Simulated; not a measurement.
# NOF (nitrosyl fluoride): RPA@PBE/def2-TZVPP

Aim: the electronic atomisation energy of NOF (nitrosyl fluoride) at RPA@PBE/def2-TZVPP, from 4 runs. 

Program for the calculation: unnamed code.

**1. Starting point**

NOF has 3 atoms, charge 0, and is taken as a singlet. SMILES: `O=NF`. Geometry: relaxed at PBE0-D4/def2-TZVP.

Bond lengths: O1–N2 1.127 Å, N2–F3 1.483 Å. Angles: O1–N2–F3 110.4°.

**2. The energy at RPA@PBE/def2-TZVPP**

input.yaml reads:

```yaml
crystal:
  periodic: [false, false, false]
  atoms:
    - {symbol: O, position_ang: [0.868350, 0.242970, 0.504740]}
    - {symbol: N, position_ang: [0.148930, -0.482540, 0.029910]}
    - {symbol: F, position_ang: [-1.017290, 0.239580, -0.534650]}
basis:
  gaussian: {orbitals: def2-TZVPP}
hamiltonian: {xc: {name: PBE}}
correlation: {method: rpa, frozen_orbitals: {F: 1, "N": 1, O: 1}}
accuracy: high
```

Started as:

```sh
$ dft run input.yaml --threads 1 --pin off --max-ram 3480MiB --events-out events.jsonl --progress --plain --runs-dir runs
```

Log:

```text
Warning: RAYON_NUM_THREADS=1 ignored (pool sized by the plan → 1); use --threads N
Functional definition: PBE
  name "PBE"
  parameter kappa = 0.804
  parameter beta = 0.06672455060314922
  exchange = pbe_x(kappa = kappa, mu = beta*pi^2/3)
  correlation = pbe_c(beta = beta)
1512 factors; integrals over basis functions are off by at most 3.4e-9 eV
mean field evaluation 1: about -6246.1933 eV, gradient 3.6e1 eV
mean field evaluation 2: about -6246.1903 eV, gradient 3.6e1 eV
mean field evaluation 4: about -6247.3778 eV, gradient 1.7e1 eV
mean field evaluation 8: about -6247.9315 eV, gradient 3.6e-2 eV
mean field evaluation 16: about -6247.9311 eV, gradient 4.3e-6 eV
mean field -6247.93112579 eV, -229.6072338729 hartree, gradient 5.6e-8 eV, S^2 0.000000; 0 other end points of the search recorded, 0 dependent functions left out
3 core orbitals not correlated: weight in the atoms' cores, before any rotation towards them, 1.000 or more for the frozen orbitals, at most 0.000 for the correlated occupied ones
reference -6222.49777150 eV, -228.6725753421 hartree; 9, 9 occupied and 81, 81 virtual orbitals, 1512 factors
Total energy: -6250.65731592 eV, -229.7074195125 hartree
```

Wall time 5.4 s (1 thread of Arm Neoverse V2, shared host); peak memory 0.28 GiB.

**3. The F atom at the same level**

input.yaml reads:

```yaml
crystal:
  periodic: [false, false, false]
  atoms:
    - {symbol: F, position_ang: [0.000000, 0.000000, 0.000000]}
basis:
  gaussian: {orbitals: def2-TZVPP}
magnetization: {spin_polarized: true, initial_magnetization: 1}
hamiltonian: {xc: {name: PBE}}
correlation: {method: rpa, frozen_orbitals: {F: 1}}
accuracy: high
```

Run the same way, it converges to -99.73620 Eh (log not shown).

**4. The N atom at the same level**

job.yaml reads:

```yaml
basis:
  gaussian: {orbitals: def2-TZVPP}
crystal:
  periodic: [false, false, false]
  atoms:
    - symbol: "N"
      position_ang: [0.000000, 0.000000, 0.000000]
magnetization: {spin_polarized: true, initial_magnetization: 3}
hamiltonian: {xc: {name: PBE}}
correlation: {method: rpa, frozen_orbitals: {"N": 1}}
accuracy: high
```

Run the same way, it converges to -54.59165 Eh (log not shown).

**5. The O atom at the same level**

input.yaml reads:

```yaml
crystal:
  periodic: [false, false, false]
  atoms:
    - {symbol: O, position_ang: [0.000000, 0.000000, 0.000000]}
basis:
  gaussian: {orbitals: def2-TZVPP}
magnetization: {spin_polarized: true, initial_magnetization: 2}
hamiltonian: {xc: pbe}
correlation: {method: rpa, frozen_orbitals: {O: 1}}
accuracy: high
```

Run the same way, it converges to -75.07385 Eh (log not shown).

**6. Results**

At RPA@PBE/def2-TZVPP, 3 core orbitals frozen:

| quantity | value |
| --- | --- |
| molecule: total energy | -229.70742 Eh |
| molecule: RPA correlation energy (valence) | -1034.8 mEh |
| F atom: total energy | -99.73620 Eh |
| F atom: RPA correlation energy (valence) | -331.6 mEh |
| F atom: ⟨S²⟩ of the reference determinant | 0.751 |
| N atom: total energy | -54.59165 Eh |
| N atom: RPA correlation energy (valence) | -193.3 mEh |
| N atom: ⟨S²⟩ of the reference determinant | 3.752 |
| O atom: total energy | -75.07385 Eh |
| O atom: RPA correlation energy (valence) | -264.2 mEh |
| O atom: ⟨S²⟩ of the reference determinant | 2.003 |
| electronic atomisation energy | 8.319 eV |

In words: Taking the molecule apart into free atoms costs 8.32 eV (192 kcal/mol), before zero-point energy and without spin-orbit coupling.
